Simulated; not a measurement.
**YVO4 (scheelite): the structure under pressure**

Aim: for YVO4 (scheelite), follow the structure under pressure.

Method: DFT PBE, scalar-relativistic, plane waves, PAW.

## 1. The starting structure

It takes space group I4_1/a (No. 88, tetragonal). Conventional cell: a = 5.030 Å, b = 5.030 Å, c = 11.230 Å, α = 90.00°, β = 90.00°, γ = 90.00°. Around Y (site symmetry -4) lie 8 O at 2.35 to 2.43 Å. V (site symmetry -4) is surrounded by 4 O at 1.70 Å. O (site symmetry 1) is surrounded by 1 V at 1.70 Å and 2 Y at 2.35 to 2.43 Å.

Structure file:

```
Y V O
1.0
    -2.51500    2.51500    5.61500
     2.51500   -2.51500    5.61500
     2.51500    2.51500   -5.61500
Y V O
2 2 8
Direct
  0.87500 0.62500 0.25000
  0.12500 0.37500 0.75000
  0.37500 0.12500 0.25000
  0.62500 0.87500 0.75000
  0.14220 0.28840 0.34060
  0.85780 0.71160 0.65940
  0.78840 0.94780 0.14620
  0.21160 0.05220 0.85380
  0.44780 0.80160 0.15940
  0.55220 0.19840 0.84060
  0.30160 0.64220 0.35380
  0.69840 0.35780 0.64620
```

## 2. Cell and atoms relaxed at 0 GPa

File input.yaml:

```yaml
crystal:
  lattice:
    - [-2.515, 2.515, 5.615]
    - [2.515, -2.515, 5.615]
    - [2.515, 2.515, -5.615]
  atoms:
    - { symbol: "Y", position: [0.875, 0.625, 0.25] }
    - { symbol: "Y", position: [0.125, 0.375, 0.75] }
    - { symbol: V, position: [0.375, 0.125, 0.25] }
    - { symbol: V, position: [0.625, 0.875, 0.75] }
    - { symbol: O, position: [0.1422, 0.2884, 0.3406] }
    - { symbol: O, position: [0.8578, 0.7116, 0.6594] }
    - { symbol: O, position: [0.7884, 0.9478, 0.1462] }
    - { symbol: O, position: [0.2116, 0.0522, 0.8538] }
    - { symbol: O, position: [0.4478, 0.8016, 0.1594] }
    - { symbol: O, position: [0.5522, 0.1984, 0.8406] }
    - { symbol: O, position: [0.3016, 0.6422, 0.3538] }
    - { symbol: O, position: [0.6984, 0.3578, 0.6462] }
scf:
  occupations: { method: fixed }
output:
  forces: true
  stress: true
  eigenvalues: true
  write_density: true
  write_potential: true
  elf: true
  volumetric_format: npy
hamiltonian:
  xc: pbe
basis:
  ecutwfc: 520
kpoints:
  mp_grid: { grid: [5, 5, 5] }
relax:
  f_tol: 0.003
  max_steps: 60
  cell: { stress_tol: 0.02, p_target: 0 }
```

Started as:

```sh
dft run input.yaml --threads 4 --pin off --max-ram 10240MiB --backend cpu --events-out ev --progress --plain --runs-dir out
```

The log of the run:

```text
Warning: RAYON_NUM_THREADS=4 ignored (pool sized by the plan → 4); use --threads N
Engine: dft, aarch64-unknown-linux-gnu
Pseudopotentials: kind: paw
Pseudopotential: Y, paw, valence charge 11, recommended cutoff 420 eV (normal), Y.paw
Pseudopotential: V, paw, valence charge 13, recommended cutoff 420 eV (normal), V.paw
Pseudopotential: O, paw, valence charge 6, recommended cutoff 420 eV (normal), O.paw
Functional definition: PBE
  parameter kappa = 0.804
  parameter beta = 0.06672455060314922
  exchange = pbe_x(kappa = kappa, mu = beta*pi^2/3)
  correlation = pbe_c(beta = beta)
Crystal: 12 atoms, lattice volume = 142.065 Å³
Basis set: ecut = 520 eV, 3861 PW (Γ), exchange–correlation on 100×100×100 points (8 copies of the dense FFT grid, shifted against one another)
Bands: 60, of which v1, the nominal top of the filled ones, is band 48 counted from 1 (47 counted from 0)
Symmetry: 8 space group operations
Space group: I41/a (ITA 88), of the structure as read, at distance tolerance 5.2e-5 Å
k-points: 21 of 125
Non-local potential: Y, projectors of the file, l = 0: 3, l = 1: 2, l = 2: 2, l = 3: 1
Non-local potential: V, projectors of the file, l = 0: 3, l = 1: 2, l = 2: 3, l = 3: 1
Non-local potential: O, projectors of the file, l = 0: 2, l = 1: 2, l = 2: 1
PAW form: soft (Blöchl's): semilocal exchange-correlation on the pseudo side does not see the compensation charge
PAW one-centre angular grid: Y, 590 points (default); XC on 64 Gauss nodes
PAW one-centre angular grid: V, 590 points (default); XC on 64 Gauss nodes
PAW one-centre angular grid: O, 110 points (default); XC on 64 Gauss nodes
Initial density: superposition of atomic densities (neutral atoms: chi_scale 0, normalization atom), corrected by the library's trained network
Initial wavefunctions: pseudopotential atomic-orbital guess
Functional: x = pbe(κ = 0.804, μ = 0.2195149727645171), c = pbe(β = 0.06672455060314922)
SCF iter   1: F=—  HF=-18077.702949 eV  |F-HF|=—  |Δ(HF+E_count)|=         —  Δρ=3.46e-3  dr2=1.25e-2  ethr=1.77e-3  ⟨swp⟩=3.1  Hψ=3688  notcnv=0  defer=200
preconditioner: auto → Resta (q_TF=auto, 2.556 Å⁻¹)  ε∞=5.5  [insulator: Δε(μ)=3.027 eV  Ē_g=12.872 eV  n_scr=36 (ndim 8)  ℏωp=27.2 eV  f_vac=0.020  ε∞_Penn≈5.5]
SCF iter   2: F=—  HF=-18077.705961 eV  |F-HF|=—  |Δ(HF+E_count)|=   3.01e-3  Δρ=3.10e-3  dr2=1.37e-2  ethr=1.30e-5  ⟨swp⟩=3.0  Hψ=2457  notcnv=0  defer=209
SCF iter   3: F=—  HF=-18077.704622 eV  |F-HF|=—  |Δ(HF+E_count)|=   1.34e-3  Δρ=8.92e-4  dr2=2.86e-4  ethr=1.30e-5  ⟨swp⟩=2.0  Hψ=1644  notcnv=0  defer=209
SCF iter   4: F=—  HF=-18077.705132 eV  |F-HF|=—  |Δ(HF+E_count)|=   5.10e-4  Δρ=1.48e-4  dr2=1.83e-5  ethr=2.98e-7  ⟨swp⟩=2.0  Hψ=1932  notcnv=0  defer=200
SCF iter   5: F=—  HF=-18077.705137 eV  |F-HF|=—  |Δ(HF+E_count)|=   5.26e-6  Δρ=4.32e-5  dr2=1.31e-6  ethr=1.91e-8  ⟨swp⟩=2.0  Hψ=1764  notcnv=0  defer=160
SCF iter   6: F=-18077.705139 eV  HF=-18077.705139 eV  |F-HF|=3.75e-8  |Δ(HF+E_count)|=   1.24e-6  Δρ=9.12e-6  dr2=8.75e-8  ethr=1.04e-10  ⟨swp⟩=14.1  Hψ=9762  notcnv=0
SCF 1 converged in 6 iterations: F = -18077.705139 eV  dr2 = 8.75e-8
relax step   1: F+E_penalty+E_count = -18077.70513869 eV  Δ(F+E_penalty+E_count) = +0.000e0 eV  max|allowed force component| = 1.146e0 eV/Å  Δτ_max = 0.0000 Å  P = +6.543 GPa  Ω = 142.065 Å³  (6 SCF iters, dr2 threshold 1.00e-7 eV, accepted)
Crystal: 12 atoms, lattice volume = 143.921 Å³
Initial density: handed on by an earlier stage of this run
Initial wavefunctions: those handed on with the density
iter 1 solved again at ethr=9.37e-5 eV; its pass at ethr=3.10e-3 eV (dr2=8.99e-2 eV) is discarded
SCF iter   1: F=—  HF=-18077.861558 eV  |F-HF|=—  |Δ(HF+E_count)|=         —  Δρ=1.00e-2  dr2=9.00e-2  ethr=9.37e-5  ⟨swp⟩=1.0  Hψ=5684  notcnv=0  defer=173
preconditioner: auto → Resta (q_TF=auto, 2.550 Å⁻¹)  ε∞=5.6  [insulator: Δε(μ)=2.799 eV  Ē_g=12.594 eV  n_scr=36 (ndim 8)  ℏωp=27.0 eV  f_vac=0.021  ε∞_Penn≈5.6]
SCF iter   2: F=—  HF=-18077.858552 eV  |F-HF|=—  |Δ(HF+E_count)|=   3.01e-3  Δρ=6.23e-3  dr2=4.94e-2  ethr=9.37e-5  ⟨swp⟩=2.0  Hψ=1647  notcnv=0  defer=209
SCF iter   3: F=—  HF=-18077.861608 eV  |F-HF|=—  |Δ(HF+E_count)|=   3.06e-3  Δρ=5.97e-3  dr2=5.20e-2  ethr=5.14e-5  ⟨swp⟩=2.6  Hψ=1668  notcnv=0  defer=207
SCF iter   4: F=—  HF=-18077.856005 eV  |F-HF|=—  |Δ(HF+E_count)|=   5.60e-3  Δρ=7.35e-4  dr2=7.06e-4  ethr=5.14e-5  ⟨swp⟩=2.0  Hψ=1644  notcnv=0  defer=209
SCF iter   5: F=—  HF=-18077.856161 eV  |F-HF|=—  |Δ(HF+E_count)|=   1.56e-4  Δρ=3.02e-4  dr2=7.90e-5  ethr=7.36e-7  ⟨swp⟩=2.1  Hψ=1802  notcnv=0  defer=206
SCF iter   6: F=—  HF=-18077.856243 eV  |F-HF|=—  |Δ(HF+E_count)|=   8.19e-5  Δρ=4.54e-5  dr2=2.47e-6  ethr=8.23e-8  ⟨swp⟩=2.0  Hψ=1652  notcnv=0  defer=209
SCF iter   7: F=-18077.856247 eV  HF=-18077.856247 eV  |F-HF|=1.24e-7  |Δ(HF+E_count)|=   3.60e-6  Δρ=1.48e-5  dr2=3.83e-7  ethr=1.25e-9  ⟨swp⟩=16.8  Hψ=10822  notcnv=0
SCF 2 converged in 7 iterations: F = -18077.856247 eV  dr2 = 3.83e-7
relax step   2: F+E_penalty+E_count = -18077.85624655 eV  Δ(F+E_penalty+E_count) = -1.511e-1 eV  max|allowed force component| = 1.746e-1 eV/Å  Δτ_max = 0.1313 Å  P = +2.100 GPa  Ω = 143.921 Å³  energy of the carried Pulay correction = -3.249e-4 eV  (7 SCF iters, dr2 threshold 1.20e-6 eV, accepted)
Crystal: 12 atoms, lattice volume = 145.517 Å³
Basis set: ecut = 520 eV, 3909 PW (Γ), exchange–correlation on 100×100×100 points (8 copies of the dense FFT grid, shifted against one another)
iter 1 solved again at ethr=2.47e-5 eV; its pass at ethr=3.10e-3 eV (dr2=2.37e-2 eV) is discarded
SCF iter   1: F=—  HF=-18077.945046 eV  |F-HF|=—  |Δ(HF+E_count)|=         —  Δρ=4.70e-3  dr2=2.32e-2  ethr=2.47e-5  ⟨swp⟩=2.0  Hψ=4855  notcnv=0  defer=200
preconditioner: auto → Resta (q_TF=auto, 2.546 Å⁻¹)  ε∞=5.6  [insulator: Δε(μ)=2.802 eV  Ē_g=12.570 eV  n_scr=36 (ndim 8)  ℏωp=26.8 eV  f_vac=0.022  ε∞_Penn≈5.6]
SCF iter   2: F=—  HF=-18077.944562 eV  |F-HF|=—  |Δ(HF+E_count)|=   4.83e-4  Δρ=3.22e-3  dr2=1.21e-2  ethr=2.41e-5  ⟨swp⟩=2.0  Hψ=1653  notcnv=0  defer=209
SCF iter   3: F=—  HF=-18077.945380 eV  |F-HF|=—  |Δ(HF+E_count)|=   8.17e-4  Δρ=3.00e-3  dr2=1.42e-2  ethr=1.26e-5  ⟨swp⟩=2.6  Hψ=1668  notcnv=0  defer=210
SCF iter   4: F=—  HF=-18077.943942 eV  |F-HF|=—  |Δ(HF+E_count)|=   1.44e-3  Δρ=3.84e-4  dr2=2.06e-4  ethr=1.26e-5  ⟨swp⟩=2.0  Hψ=1652  notcnv=0  defer=210
SCF iter   5: F=—  HF=-18077.943981 eV  |F-HF|=—  |Δ(HF+E_count)|=   3.86e-5  Δρ=1.52e-4  dr2=2.46e-5  ethr=2.15e-7  ⟨swp⟩=2.8  Hψ=1822  notcnv=0  defer=184
SCF iter   6: F=-18077.943999 eV  HF=-18077.943998 eV  |F-HF|=6.63e-7  |Δ(HF+E_count)|=   1.77e-5  Δρ=2.68e-5  dr2=9.88e-7  ethr=1.25e-9  ⟨swp⟩=15.2  Hψ=11057  notcnv=0
SCF 3 converged in 6 iterations: F = -18077.943999 eV  dr2 = 9.88e-7
relax step   3: F+E_penalty+E_count = -18077.94399897 eV  Δ(F+E_penalty+E_count) = -8.775e-2 eV  max|allowed force component| = 1.111e-1 eV/Å  Δτ_max = 0.0611 Å  P = -0.030 GPa  Ω = 145.517 Å³  energy of the carried Pulay correction = -6.010e-4 eV  (6 SCF iters, dr2 threshold 1.20e-6 eV, accepted)
[... 11 lines left out ...]
relax step   4: F+E_penalty+E_count = -18077.94790869 eV  Δ(F+E_penalty+E_count) = -3.910e-3 eV  max|allowed force component| = 3.414e-2 eV/Å  Δτ_max = 0.0045 Å  P = -0.049 GPa  Ω = 145.132 Å³  energy of the carried Pulay correction = -5.346e-4 eV  (6 SCF iters, dr2 threshold 7.72e-7 eV, accepted)
[... 10 lines left out ...]
relax step   5: F+E_penalty+E_count = -18077.94862215 eV  Δ(F+E_penalty+E_count) = -7.135e-4 eV  max|allowed force component| = 9.855e-3 eV/Å  Δτ_max = 0.0026 Å  P = -0.010 GPa  Ω = 144.906 Å³  energy of the carried Pulay correction = -4.956e-4 eV  (6 SCF iters, dr2 threshold 1.16e-7 eV, accepted)
[... 10 lines left out ...]
relax step   6: F+E_penalty+E_count = -18077.94874728 eV  Δ(F+E_penalty+E_count) = -1.251e-4 eV  max|allowed force component| = 8.710e-4 eV/Å  Δτ_max = 0.0028 Å  P = -0.046 GPa  Ω = 144.941 Å³  energy of the carried Pulay correction = -5.016e-4 eV  (6 SCF iters, dr2 threshold 6.07e-9 eV, accepted)
[... 10 lines left out ...]
relax step   7: F+E_penalty+E_count = -18077.94876453 eV  Δ(F+E_penalty+E_count) = -1.725e-5 eV  max|allowed force component| = 9.842e-5 eV/Å  Δτ_max = 0.0003 Å  P = -0.002 GPa  Ω = 144.902 Å³  energy of the carried Pulay correction = -4.950e-4 eV  (6 SCF iters, dr2 threshold 8.52e-9 eV, accepted)
Initial wavefunctions: pseudopotential atomic-orbital guess (no wavefunctions were taken with the density)
iter 1 solved again at ethr=6.51e-8 eV; its pass at ethr=3.10e-3 eV (dr2=6.25e-5 eV) is discarded
SCF iter   1: F=—  HF=-18077.948738 eV  |F-HF|=—  |Δ(HF+E_count)|=         —  Δρ=1.42e-4  dr2=5.65e-7  ethr=6.51e-8  ⟨swp⟩=3.9  Hψ=6919  notcnv=0  defer=210
preconditioner: auto → Resta (q_TF=auto, 2.547 Å⁻¹)  ε∞=5.6  [insulator: Δε(μ)=2.744 eV  Ē_g=12.529 eV  n_scr=36 (ndim 8)  ℏωp=26.9 eV  f_vac=0.020  ε∞_Penn≈5.6]
SCF iter   2: F=—  HF=-18077.949064 eV  |F-HF|=—  |Δ(HF+E_count)|=   3.27e-4  Δρ=7.19e-5  dr2=1.70e-7  ethr=5.89e-10  ⟨swp⟩=2.3  Hψ=1949  notcnv=0  defer=162
SCF iter   3: F=—  HF=-18077.949178 eV  |F-HF|=—  |Δ(HF+E_count)|=   1.14e-4  Δρ=1.26e-5  dr2=2.73e-7  ethr=1.77e-10  ⟨swp⟩=2.0  Hψ=1696  notcnv=0  defer=162
SCF iter   4: F=—  HF=-18077.949178 eV  |F-HF|=—  |Δ(HF+E_count)|=   7.05e-9  Δρ=1.09e-6  dr2=5.31e-10  ethr=1.77e-10  ⟨swp⟩=2.0  Hψ=1495  notcnv=0  defer=162
SCF iter   5: F=—  HF=-18077.949178 eV  |F-HF|=—  |Δ(HF+E_count)|=   4.96e-9  Δρ=3.77e-7  dr2=2.63e-10  ethr=1.00e-12  ⟨swp⟩=2.0  Hψ=2112  notcnv=0  defer=162
SCF iter   6: F=—  HF=-18077.949178 eV  |F-HF|=—  |Δ(HF+E_count)|=  1.24e-10  Δρ=2.36e-7  dr2=1.02e-10  ethr=1.00e-12  ⟨swp⟩=1.0  Hψ=1104  notcnv=0  defer=162
SCF iter   7: F=-18077.949178 eV  HF=-18077.949178 eV  |F-HF|=3.64e-12  |Δ(HF+E_count)|=    0.00e0  Δρ=1.94e-8  dr2=4.59e-13  ethr=1.00e-12  ⟨swp⟩=12.0  Hψ=6780  notcnv=0
SCF 8 converged in 7 iterations: F = -18077.949178 eV  dr2 = 4.59e-13
relax step   8: F+E_penalty+E_count = -18077.94917821 eV  Δ(F+E_penalty+E_count) = -4.137e-4 eV  max|allowed force component| = 1.838e-4 eV/Å  Δτ_max = 0.0000 Å  P = -0.008 GPa  Ω = 144.902 Å³  stress off target by 8.64e-3 GPa  SCF on the basis re-selected at this cell (its energy is not comparable with the rows above)  (7 SCF iters)
basis re-selected at this cell: Δ(F+E_penalty+E_count) = -4.137e-4 eV, ΔP = -0.006 GPa vs the last step (what re-selecting the basis moved, of the pressure what is left beyond the Pulay correction that the steps carried, after the strain that the cell walked since its last selection, with what the two solves' SCF thresholds leave and, on support functions, any second-order correction that the steps lacked; it is no measure of the basis error at this ecutwfc). This SCF's stress stands 8.64e-3 GPa from its target on what of the cell is left free (relax.cell.stress_tol is 2.00e-2 GPa) and its largest allowed force component is 1.84e-4 eV/Å (relax.f_tol is 3.00e-3 eV/Å): within both
SCF converged after 7 iterations
Free energy (F): -18077.949178 eV
Harris-Foulkes:  -18077.949178 eV  (|F-HF|=3.64e-12)
Internal energy: -18077.949178 eV  (E = F + TS)
E sigma→0 (E₀):  -18077.949178 eV
Fermi energy:    8.061534 eV
--- Per-component energies (eV) ---
  E_band       = -711.503367
  E_kinetic    = 2681.305125
  E_local      = -6415.914280  (includes V_loc(G=0)·N_el)
  E_nonlocal   = 380.418749
  E_hartree    = 2452.045686
  E_xc         = -1200.323894
  E_vxc        = -1484.994674  (∫ρ·V_xc dr)
  E_paw        = -9133.566235  (= ΣΔE_a)
  E_vpaw       = -776.416183  (= ΣTr[D̂ρ^β])
  E_aug_tail   = 0.006502  (compensation charges beyond the density's cutoff)
  E_ewald      = -6841.920832
  E_smearing   = -0.000000  (= −TS)
  E_closure    = 0.000000  (closes the sum)
  Σ components = -18077.949178   (vs F -18077.949178, Δ=0.00e0)
--- Forces (eV/Å), atoms counted from 1 ---
  atom   1  Y     -0.00000000     0.00000000    -0.00000000
  atom   2  Y      0.00000000     0.00000000     0.00000000
  atom   3  V      0.00000000     0.00000000    -0.00000000
  atom   4  V     -0.00000000     0.00000000     0.00000000
  atom   5  O     -0.00014936     0.00018383     0.00009224
  atom   6  O      0.00014936    -0.00018383    -0.00009224
  atom   7  O     -0.00018383    -0.00014936     0.00009224
  atom   8  O      0.00018383     0.00014936    -0.00009224
  atom   9  O      0.00014936    -0.00018383     0.00009224
  atom  10  O     -0.00014936     0.00018383    -0.00009224
  atom  11  O      0.00018383     0.00014936     0.00009224
  atom  12  O     -0.00018383    -0.00014936    -0.00009224
  max |Σ_I F_I| component: 2.17e-18 eV/Å
--- Stress (GPa, compression-positive) ---
       -0.008639      -0.000000      -0.000000
        0.000000      -0.008639       0.000000
       -0.000000       0.000000      -0.007243
  P = ⅓ Tr σ = -0.0082 GPa (-0.082 kbar)
--- Band table (eV; the first three rows and the last of 21) ---
  k-point 0: bands = ["-55.9171", "-55.9160", "-32.1942", "-32.1648", "-29.8353", "-29.8351", "-29.8351", "-29.8322", "-29.8322", "-29.8213", "-12.6348", "-12.3960", "-12.3960", "-12.3600", "-12.3600", "-12.1145", "-9.1768", "-8.1060", "-8.0420", "-7.8532", "-7.8532", "-7.8317", "-7.6856", "-7.6856", "3.9608", "3.9858", "4.1146", "4.1394", "4.1394", "4.2912", "4.5034", "5.1867", "5.4085", "5.4789", "5.4789", "5.6140", "5.8305", "5.9019", "5.9019", "6.3928", "6.4748", "6.4748", "6.8703", "6.8703", "7.1463", "7.6832", "8.0615", "8.0615", "10.8053", "11.1093", "11.3429", "11.3631", "12.2131", "12.2131", "12.8395", "12.8395", "13.2771", "13.3671", "14.2586", "14.5075"]
  k-point 1: bands = ["-55.9170", "-55.9161", "-32.1915", "-32.1675", "-29.8362", "-29.8356", "-29.8348", "-29.8323", "-29.8303", "-29.8219", "-12.6364", "-12.4506", "-12.4038", "-12.3946", "-12.3143", "-12.1100", "-8.8971", "-8.1950", "-8.0305", "-7.9532", "-7.9530", "-7.7796", "-7.7073", "-7.6920", "3.8218", "4.0009", "4.1648", "4.2916", "4.3029", "4.6117", "4.8079", "4.8316", "5.1603", "5.2247", "5.5035", "5.5603", "5.5960", "5.9231", "5.9983", "6.3733", "6.6133", "6.6452", "6.8303", "7.0252", "7.4300", "7.5023", "7.7498", "7.9207", "10.9437", "11.2584", "11.2945", "11.5716", "12.2317", "12.2491", "12.5350", "12.6591", "13.2371", "13.3418", "14.4064", "14.5003"]
  k-point 2: bands = ["-55.9167", "-55.9164", "-32.1839", "-32.1746", "-29.8369", "-29.8366", "-29.8344", "-29.8332", "-29.8269", "-29.8239", "-12.6144", "-12.5469", "-12.4109", "-12.4038", "-12.2185", "-12.1376", "-8.4203", "-8.4107", "-8.2777", "-7.9781", "-7.9662", "-7.8668", "-7.6733", "-7.6366", "3.9973", "4.1555", "4.2253", "4.3639", "4.4414", "4.6242", "4.6623", "4.8830", "5.1039", "5.2224", "5.3816", "5.6862", "5.7592", "5.7843", "5.9509", "6.4203", "6.6060", "6.6959", "6.9100", "6.9893", "7.3250", "7.4838", "7.6820", "7.6954", "10.9641", "11.0471", "11.5484", "11.6767", "12.0151", "12.2994", "12.4905", "12.5760", "13.1336", "13.1929", "14.3591", "14.3917"]
  k-point 20: bands = ["-55.9166", "-55.9165", "-32.1810", "-32.1781", "-29.8374", "-29.8374", "-29.8313", "-29.8300", "-29.8284", "-29.8265", "-12.5910", "-12.5354", "-12.4223", "-12.3842", "-12.2117", "-12.1803", "-8.4622", "-8.4388", "-8.0635", "-8.0605", "-7.9346", "-7.9312", "-7.7067", "-7.6159", "3.7195", "3.7931", "4.2335", "4.3180", "4.6038", "4.6422", "4.7952", "4.8418", "5.1238", "5.2815", "5.4243", "5.5138", "5.6255", "5.8015", "5.9985", "6.1835", "6.3597", "6.3947", "7.1080", "7.4488", "7.5229", "7.6983", "7.7989", "7.9233", "10.9445", "11.0147", "11.2187", "11.2881", "12.1174", "12.3410", "12.7568", "12.8729", "13.2236", "13.3270", "14.3855", "14.4484"]
--- Relaxed structure (7 steps of the walk, 7 accepted, 1 SCFs on fresh bases) ---
  F+E_penalty+E_count = -18077.94917821 eV   max|allowed force component| = 1.838e-4 eV/Å   (the final SCF, on the basis selected at the relaxed cell)
  cell:  # Å, volume = 144.9023 Å³
    - [-2.5310881102363783, 2.5310881102363783, 5.654584414787666]
    - [2.5310881102363783, -2.5310881102363783, 5.654584414787666]
    - [2.5310881102363783, 2.5310881102363783, -5.654584414787666]
  atoms:
    - { symbol: Y, position: [0.8749999999999998, 0.6249999999999999, 0.24999999999999997] }
    - { symbol: Y, position: [0.125, 0.37499999999999994, 0.7499999999999999] }
    - { symbol: V, position: [0.37499999999999994, 0.12500000000000003, 0.24999999999999997] }
    - { symbol: V, position: [0.625, 0.8749999999999999, 0.7499999999999999] }
    - { symbol: O, position: [0.15110527003214605, 0.29947048930699577, 0.3605298202880842] }
    - { symbol: O, position: [0.848894729967854, 0.7005295106930042, 0.6394701797119158] }
    - { symbol: O, position: [0.7994704893069958, 0.9389406690189115, 0.14836521927484975] }
    - { symbol: O, position: [0.20052951069300423, 0.061059330981088344, 0.8516347807251502] }
    - { symbol: O, position: [0.4389406690189116, 0.7905754497440619, 0.13947017971191578] }
    - { symbol: O, position: [0.5610593309810886, 0.20942455025593817, 0.8605298202880842] }
    - { symbol: O, position: [0.2905754497440618, 0.651105270032146, 0.3516347807251502] }
    - { symbol: O, position: [0.7094245502559382, 0.348894729967854, 0.6483652192748497] }
```

Run time: 39 s. Hardware: 4 threads of Arm Neoverse V1, shared host; peak memory 0.77 GiB.

Step by step:

```
step  energy from step 1 (eV/cell)  largest force component (eV/Å)  pressure (GPa)  volume (Å³)
   1                        0.0000                          1.1457            6.54       142.06
   2                       -0.1511                          0.1746            2.10       143.92
   3                       -0.2389                          0.1111           -0.03       145.52
   4                       -0.2428                          0.0341           -0.05       145.13
   5                       -0.2435                          0.0099           -0.01       144.91
   6                       -0.2436                          0.0009           -0.05       144.94
   7                       -0.2436                          0.0001            0.00       144.90
   8                       -0.2440                          0.0002           -0.01       144.90
```

Step 1 is the start. Step 8 repeats the geometry before it on a plane-wave basis chosen anew for that cell, so its energy need not be comparable with the rows above.

Lengths and angles in the start's conventional setting:

«Before» is this run's own start.

|  | before | after | change |
| --- | --- | --- | --- |
| a (Å) | 5.030 | 5.062 | +0.6 % |
| b (Å) | 5.030 | 5.062 | +0.6 % |
| c (Å) | 11.230 | 11.309 | +0.7 % |
| volume (Å³/atom) | 11.84 | 12.08 | +2.0 % |
| shortest distance (Å) | 1.702 | 1.734 | +1.9 % |
| space group (0.01 Å) | I4_1/a | I4_1/a | same |

The run keeps the 8 symmetry operations of the start, so it could not have lowered the symmetry.

The maps below are laid out on this run's own conventional cell (a, b, c = 5.062, 5.062, 11.309 Å).

Density in a lattice plane of the grid's cell (edges 5.06 and 11.31 Å, at 0.250 of the third edge), which holds Y and V.

Ten even steps from '0' (0.02 e/Å³) to '9' (11.50 e/Å³):
```
0000000000
0000232000
0000232000
0000000000
0000000000
0000000000
3200000002
3200000002
0000000000
0000000000
0000000000
0000393000
0000393000
0000000000
0000000000
0000000000
9300000003
9300000003
0000000000
0000000000
```
Columns run along the first of these edges and rows up along the second, over one cell in 10 and 20 even steps from the bottom left corner. Atoms in the plane (fractional): Y at (0.00, 0.62), Y at (0.50, 0.88), V at (0.00, 0.12), V at (0.50, 0.38).

ELF in the same plane.

Values, 12 rows by 6 columns:
```
0.01 0.02 0.53 0.83 0.53 0.02
0.04 0.15 0.53 0.81 0.52 0.15
0.04 0.08 0.08 0.04 0.08 0.08
0.81 0.53 0.15 0.04 0.15 0.52
0.83 0.53 0.02 0.01 0.02 0.53
0.04 0.52 0.55 0.06 0.56 0.53
0.03 0.65 0.29 0.73 0.30 0.65
0.01 0.05 0.12 0.72 0.12 0.05
0.06 0.10 0.10 0.06 0.10 0.10
0.72 0.12 0.05 0.01 0.05 0.12
0.73 0.29 0.65 0.03 0.65 0.30
0.06 0.55 0.52 0.04 0.53 0.56
```
Columns run along the first of these edges and rows up along the second, over one cell in 6 and 12 even steps from the bottom left corner. Atoms in the plane (fractional): Y at (0.00, 0.62), Y at (0.50, 0.88), V at (0.00, 0.12), V at (0.50, 0.38).

Both are smooth fields of the valence electrons: close to the nuclei they are not physical.

Outside the cores ELF peaks at 0.86 in the shell around O, 0.6 Å from O.

[end of part 1 of 4]
